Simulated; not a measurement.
**RbAu2I6: a short molecular-dynamics run**

Aim: set RbAu2I6 (a defect cell, 9 atoms, not relaxed) in motion for 60 steps of 0.5 fs under a Langevin thermostat at 300 K, and see how temperature, energy and positions respond.

All numbers below are computed with an electronic-structure code (DFT PBE, plane waves, PAW, scalar-relativistic, no spin polarisation).

## (1) The structure to begin with

The cell holds 9 atoms (Au2I6Rb): a = 7.755 Å, b = 8.054 Å, c = 8.597 Å, α = 66.00°, β = 67.28°, γ = 60.31°.

As a file:

```xyz
9
Lattice="3.1587 3.8227 5.9622 3.2990 -4.1211 6.0825 8.5941 -0.1544 -0.1363" Properties=species:S:1:pos:R:3 pbc="T T T"
Au   11.8098   -4.2104    5.9088
Au    7.5698   -0.2204    6.0880
Rb    3.7684   -0.0673    3.3204
I     5.1233   -2.3556    6.4868
I    10.0509   -2.3906    5.5533
I    10.1138    1.8247    5.5484
I     5.0190    1.8724    6.4270
I     7.5705   -0.1823    8.4690
I     7.4220   -0.1658    3.3159
```

## (2) Molecular dynamics

input.yaml

```yaml
crystal:
  lattice:
    - [3.158683, 3.822703, 5.962171]
    - [3.299039, -4.121087, 6.082498]
    - [8.594082, -0.154388, -0.136343]
  atoms:
    - { symbol: Au, position: [0.004829, 0.988968, 0.992767] }
    - { symbol: Au, position: [0.512192, 0.509973, 0.496804] }
    - { symbol: Rb, position: [0.284779, 0.2719, 0.229445] }
    - { symbol: I, position: [0.265282, 0.810641, 0.187456] }
    - { symbol: I, position: [0.200039, 0.735155, 0.813781] }
    - { symbol: I, position: [0.736145, 0.209127, 0.825996] }
    - { symbol: I, position: [0.79776, 0.278777, 0.183786] }
    - { symbol: I, position: [0.717607, 0.696778, 0.349668] }
    - { symbol: I, position: [0.2851, 0.280295, 0.65123] }
kpoints:
  mp_grid: { grid: [2, 2, 2] }
magnetization:
  spin_polarized: false
scf:
  occupations: { method: fermi_dirac, width: 0.05 }
hamiltonian:
  pseudopotentials: { kind: paw }
  xc: pbe
basis:
  ecutwfc: 420
md:
  timestep: 0.5
  n_steps: 60
  ensemble: nvt_langevin
  temperature: 300.0
  initial_velocities: maxwell_boltzmann
  seed: 472611
```

Run with:

```sh
> dft run input.yaml --threads 2 --pin off --max-ram 2560MiB --backend cpu --events-out ev --progress --plain --runs-dir out
```

Log, shortened:

```text
Warning: md: disabling space-group detection — thermal motion breaks the input geometry's symmetry, so no spatial operation reduces the k-mesh or symmetrises the density; time reversal is kept, so that k and −k are solved as one point where they differ and the mesh holds both, and exact [...]
Warning: RAYON_NUM_THREADS=2 ignored (pool sized by the plan → 2); use --threads N
[...]
Pseudopotentials: kind: paw
Pseudopotential: Au, paw, valence charge 19, recommended cutoff 420 eV (normal), Au.paw
Pseudopotential: Rb, paw, valence charge 9, recommended cutoff 420 eV (normal), Rb.paw
Pseudopotential: I, paw, valence charge 17, recommended cutoff 420 eV (normal), I.paw
Functional definition: PBE
[...]
Crystal: 9 atoms, lattice volume = 414.412 Å³
Basis set: ecut = 420 eV, 8107 PW (Γ), exchange–correlation on 108×108×120 points (8 copies of the dense FFT grid, shifted against one another)
Bands: 90, of which v1, the nominal top of the filled ones, is band 75 counted from 1 (74 counted from 0)
Symmetry: 1 space group operations
k-points: 8
[...]
SCF iter   1: F=—  HF=-74645.810817 eV  |F-HF|=—  |Δ(HF+E_count)|=         —  Δρ=3.28e-3  dr2=9.03e-2  ethr=1.77e-3  ⟨swp⟩=7.9  Hψ=3142  notcnv=0  defer=41
[...]
md step     0: t =     0.00 fs  T =   266.7 K  F+E_penalty+E_count = -74645.79990301 eV  E_kin = 0.310224 eV  (12 SCF iters)
[...]
md step     1: t =     0.50 fs  T =   266.6 K  F+E_penalty+E_count = -74645.80185915 eV  E_kin = 0.310098 eV  (6 SCF iters)
[...]
SCF iter   4: F=—  HF=-74645.804258 eV  |F-HF|=—  |Δ(HF+E_count)|=   8.56e-8  Δρ=3.51e-6  dr2=1.59e-7  ethr=4.11e-10  ⟨swp⟩=2.1  Hψ=1161  notcnv=0
```

## (3) More of the same log

Output, continued, shortened:

```text
SCF iter   5: F=—  HF=-74645.804258 eV  |F-HF|=—  |Δ(HF+E_count)|=   2.18e-8  Δρ=1.71e-6  dr2=4.04e-8  ethr=1.07e-10  ⟨swp⟩=2.1  Hψ=1011  notcnv=0
[...]
md step     2: t =     1.00 fs  T =   307.1 K  F+E_penalty+E_count = -74645.80425822 eV  E_kin = 0.357236 eV  (6 SCF iters)
[...]
md step    16: t =     8.00 fs  T =   315.1 K  F+E_penalty+E_count = -74645.87965739 eV  E_kin = 0.366610 eV  (3 SCF iters)
[...]
md step    30: t =    15.00 fs  T =   504.9 K  F+E_penalty+E_count = -74646.01941209 eV  E_kin = 0.587374 eV  (7 SCF iters)
[...]
md step    44: t =    22.00 fs  T =   694.3 K  F+E_penalty+E_count = -74646.18632930 eV  E_kin = 0.807764 eV  (3 SCF iters)
[...]
md step    58: t =    29.00 fs  T =   686.2 K  F+E_penalty+E_count = -74646.32456333 eV  E_kin = 0.798335 eV  (3 SCF iters)
md step    59: t =    29.50 fs  T =   709.2 K  F+E_penalty+E_count = -74646.33183067 eV  E_kin = 0.825013 eV  (3 SCF iters)
[...]
md step    60: t =    30.00 fs  T =   699.1 K  F+E_penalty+E_count = -74646.33878467 eV  E_kin = 0.813347 eV  (7 SCF iters)
SCF converged after 7 iterations
Free energy (F): -74646.338785 eV
[...]
E sigma→0 (E₀):  -74646.307670 eV
Entropy (-TS):   -0.062229 eV (-6.914 meV/atom)
Fermi energy:    3.670876 eV
[...]
--- Forces (eV/Å), atoms counted from 1 ---
  atom   1  Au     0.15625231    -1.26334828     0.05361222
  atom   2  Au    -0.08596882     0.09861210    -1.15033388
  atom   3  Rb    -0.02843943     0.00021839    -0.05124041
  atom   4  I      0.80103515     1.03351784     0.18693775
  atom   5  I     -0.38413729     0.38699762    -0.11862262
  atom   6  I     -0.35612650    -0.35762334    -0.08447203
  atom   7  I     -0.23904306     0.13013126    -0.07029252
  atom   8  I      0.05844905    -0.00248026     0.97468453
[...]
--- MD trajectory: 60 steps, t = 0.0 → 30.0 fs ---
  final state: T = 699.1 K   F+E_penalty+E_count = -74646.33878467 eV   E_kin = 0.813347 eV
```

Wall time 8.9 min (2 threads of Arm Neoverse N1, shared host); peak memory 1.1 GiB.

## (4) The trajectory

One step in 4; energies are changes from step 0; msd is the mean square displacement from the start, the centre of mass held:

```
time (fs)  T (K)  potential energy change (meV/atom)  msd Au (Å²)  msd Rb (Å²)  msd I (Å²)
      0.0    267                                 0.0        0.000        0.000       0.000
      2.0    328                                -1.1        0.000        0.000       0.000
      4.0    341                                -3.1        0.000        0.000       0.000
      6.0    334                                -5.7        0.000        0.000       0.000
      8.0    315                                -8.9        0.000        0.001       0.000
     10.0    353                               -12.5        0.001        0.001       0.001
     12.0    443                               -16.9        0.001        0.001       0.001
     14.0    514                               -21.8        0.001        0.002       0.001
     16.0    557                               -27.1        0.002        0.002       0.001
     18.0    621                               -32.4        0.003        0.003       0.002
     20.0    665                               -37.8        0.003        0.003       0.002
     22.0    694                               -42.9        0.004        0.004       0.003
     24.0    704                               -47.8        0.005        0.005       0.004
     26.0    709                               -52.5        0.006        0.006       0.004
     28.0    701                               -56.6        0.008        0.007       0.005
     30.0    699                               -59.9        0.009        0.008       0.006
```

time (fs), T (K) and a bar:
```
      0.0        267 
      1.5        311 ###
      2.5        324 ####
      4.0        341 #####
      5.0        347 #####
      6.5        326 ####
      8.0        315 ###
      9.0        334 #####
     10.5        377 #######
     11.5        439 ############
     13.0        499 ################
     14.5        510 #################
     15.5        535 ##################
     17.0        574 #####################
     18.5        630 #########################
     19.5        650 ##########################
     21.0        639 #########################
     22.0        694 #############################
     23.5        692 #############################
     25.0        698 #############################
     26.0        709 ##############################
     27.5        708 ##############################
     28.5        686 ############################
     30.0        699 #############################
```

Pair distribution over the second half of the run:

```
r (Å)  g Au–I
 0.68    0.00
 0.84    0.00
 1.00    0.00
 1.16    0.00
 1.32    0.00
 1.48    0.00
 1.64    0.00
 1.80    0.00
 1.96    0.00
 2.12    0.00
 2.28    0.00
 2.44    3.82
 2.60    7.84
 2.76    2.78
 2.92    0.72
 3.08    0.00
```

First peaks of g(r) (not always the tallest), and, where a minimum follows, the mean number of second-named atoms round a first-named one up to the next minimum:

```
pair  peak (Å)  height  minimum (Å)  neighbours
Au–I      2.60     7.8            -           -
```

## (5) Positions and forces

Extended XYZ, with forces in eV/Å:

```xyz
9
Lattice="3.159 3.823 5.962 3.299 -4.121 6.082 8.594 -0.154 -0.136" Properties=species:S:1:pos:R:3:forces:R:3 pbc="T T T" time_fs=4.0 T=341 dE=-0.0276
Au   11.809   -4.203    5.911    1.961   -0.423    0.449
Au    7.572   -0.223    6.080   -0.131    0.081   -3.606
Rb    3.768   -0.074    3.331   -0.048   -0.024   -0.016
I     5.117   -2.352    6.482    0.498    0.708    0.080
I    10.054   -2.382    5.561   -0.856    0.924   -0.253
I    10.114    1.817    5.559   -1.312   -1.541   -0.275
I     5.016    1.877    6.423   -0.402    0.266   -0.128
I     7.566   -0.180    8.464    0.116    0.041    2.895
I     7.427   -0.172    3.315    0.175   -0.032    0.853
9
Lattice="3.159 3.823 5.962 3.299 -4.121 6.082 8.594 -0.154 -0.136" Properties=species:S:1:pos:R:3:forces:R:3 pbc="T T T" time_fs=7.5 T=308 dE=-0.0725
Au   11.810   -4.197    5.915    1.816   -0.577    0.410
Au    7.573   -0.227    6.071   -0.125    0.080   -3.423
Rb    3.768   -0.080    3.339   -0.047   -0.021   -0.022
I     5.111   -2.347    6.477    0.548    0.756    0.094
I    10.055   -2.375    5.568   -0.853    0.916   -0.248
I    10.112    1.811    5.567   -1.218   -1.428   -0.255
I     5.014    1.880    6.420   -0.394    0.264   -0.122
I     7.563   -0.178    8.463    0.108    0.041    2.744
I     7.433   -0.178    3.315    0.166   -0.031    0.821
9
Lattice="3.159 3.823 5.962 3.299 -4.121 6.082 8.594 -0.154 -0.136" Properties=species:S:1:pos:R:3:forces:R:3 pbc="T T T" time_fs=11.0 T=409 dE=-0.1313
Au   11.812   -4.190    5.919    1.657   -0.728    0.370
Au    7.574   -0.230    6.059   -0.120    0.080   -3.172
Rb    3.766   -0.083    3.346   -0.047   -0.019   -0.027
I     5.106   -2.339    6.474    0.589    0.796    0.106
I    10.055   -2.369    5.574   -0.842    0.901   -0.241
I    10.110    1.803    5.576   -1.112   -1.300   -0.232
I     5.013    1.884    6.417   -0.385    0.264   -0.116
I     7.560   -0.175    8.464    0.101    0.038    2.536
I     7.437   -0.183    3.317    0.158   -0.031    0.775
9
Lattice="3.159 3.823 5.962 3.299 -4.121 6.082 8.594 -0.154 -0.136" Properties=species:S:1:pos:R:3:forces:R:3 pbc="T T T" time_fs=15.0 T=505 dE=-0.2195
Au   11.816   -4.183    5.922    1.425   -0.893    0.315
Au    7.574   -0.235    6.043   -0.115    0.083   -2.802
Rb    3.764   -0.089    3.355   -0.044   -0.015   -0.032
I     5.099   -2.327    6.474    0.625    0.833    0.119
I    10.053   -2.361    5.580   -0.799    0.852   -0.226
I    10.105    1.792    5.586   -0.961   -1.117   -0.200
I     5.011    1.891    6.413   -0.370    0.256   -0.108
I     7.558   -0.170    8.465    0.095    0.033    2.235
I     7.443   -0.189    3.319    0.144   -0.032    0.700
9
Lattice="3.159 3.823 5.962 3.299 -4.121 6.082 8.594 -0.154 -0.136" Properties=species:S:1:pos:R:3:forces:R:3 pbc="T T T" time_fs=19.0 T=631 dE=-0.3160
Au   11.823   -4.178    5.925    1.127   -1.019    0.251
Au    7.575   -0.239    6.026   -0.109    0.086   -2.398
Rb    3.760   -0.095    3.365   -0.041   -0.011   -0.038
I     5.092   -2.314    6.474    0.660    0.873    0.133
I    10.049   -2.352    5.585   -0.711    0.752   -0.201
I    10.099    1.778    5.596   -0.795   -0.912   -0.168
I     5.008    1.901    6.410   -0.346    0.238   -0.099
I     7.559   -0.165    8.469    0.086    0.026    1.912
I     7.448   -0.195    3.322    0.129   -0.033    0.609
9
Lattice="3.159 3.823 5.962 3.299 -4.121 6.082 8.594 -0.154 -0.136" Properties=species:S:1:pos:R:3:forces:R:3 pbc="T T T" time_fs=22.5 T=695 dE=-0.3978
Au   11.833   -4.175    5.928    0.816   -1.121    0.187
Au    7.577   -0.243    6.011   -0.103    0.090   -2.024
Rb    3.754   -0.103    3.374   -0.036   -0.007   -0.043
I     5.086   -2.304    6.475    0.706    0.924    0.149
I    10.047   -2.342    5.589   -0.613    0.641   -0.176
I    10.094    1.763    5.603   -0.644   -0.721   -0.139
I     5.007    1.911    6.408   -0.316    0.208   -0.091
I     7.560   -0.163    8.474    0.078    0.017    1.618
I     7.453   -0.201    3.325    0.113   -0.032    0.519
9
Lattice="3.159 3.823 5.962 3.299 -4.121 6.082 8.594 -0.154 -0.136" Properties=species:S:1:pos:R:3:forces:R:3 pbc="T T T" time_fs=26.0 T=709 dE=-0.4721
Au   11.844   -4.173    5.931    0.493   -1.202    0.122
Au    7.579   -0.246    5.995   -0.095    0.095   -1.617
Rb    3.751   -0.109    3.382   -0.032   -0.004   -0.048
I     5.081   -2.294    6.476    0.756    0.980    0.168
I    10.043   -2.334    5.593   -0.506    0.521   -0.149
I    10.089    1.747    5.609   -0.502   -0.540   -0.112
I     5.004    1.920    6.406   -0.279    0.172   -0.081
I     7.561   -0.164    8.482    0.069    0.008    1.307
I     7.458   -0.209    3.329    0.097   -0.030    0.409
9
Lattice="3.159 3.823 5.962 3.299 -4.121 6.082 8.594 -0.154 -0.136" Properties=species:S:1:pos:R:3:forces:R:3 pbc="T T T" time_fs=30.0 T=699 dE=-0.5389
Au   11.857   -4.171    5.935    0.156   -1.263    0.054
Au    7.582   -0.248    5.976   -0.086    0.099   -1.150
Rb    3.748   -0.118    3.389   -0.028    0.000   -0.051
I     5.077   -2.283    6.478    0.801    1.034    0.187
I    10.038   -2.324    5.598   -0.384    0.387   -0.119
I    10.081    1.731    5.615   -0.356   -0.358   -0.084
I     5.002    1.929    6.406   -0.239    0.130   -0.070
I     7.564   -0.165    8.490    0.058   -0.002    0.975
I     7.464   -0.218    3.333    0.078   -0.026    0.260
```

## (6) Summary of results

| quantity | value |
| --- | --- |
| length | 60 steps of 0.5 fs |
| temperature, first and last step | 267 and 699 K |
| temperature, second half | mean 657 K, from 505 to 711 K |
| potential energy, second half | -43 meV/atom from the start |
| mean square displacement, second half | Au 0.005, Rb 0.005, I 0.003 Å² |

In words: Against a set 300 K the second half averages 657 K, going from 505 to 699 K over that half; the potential energy of that half lies 43 meV/atom under the start, so the atoms have moved to lower-lying arrangements, and the energy set free heats the cell. No atom gets farther than 0.12 Å from its start, with the drift of the whole removed, against a typical distance of 2.6 Å between sites at the start. A run of 30 fs with 9 atoms shows the motion but fixes no equilibrium value. The k-mesh is coarse for this cell.
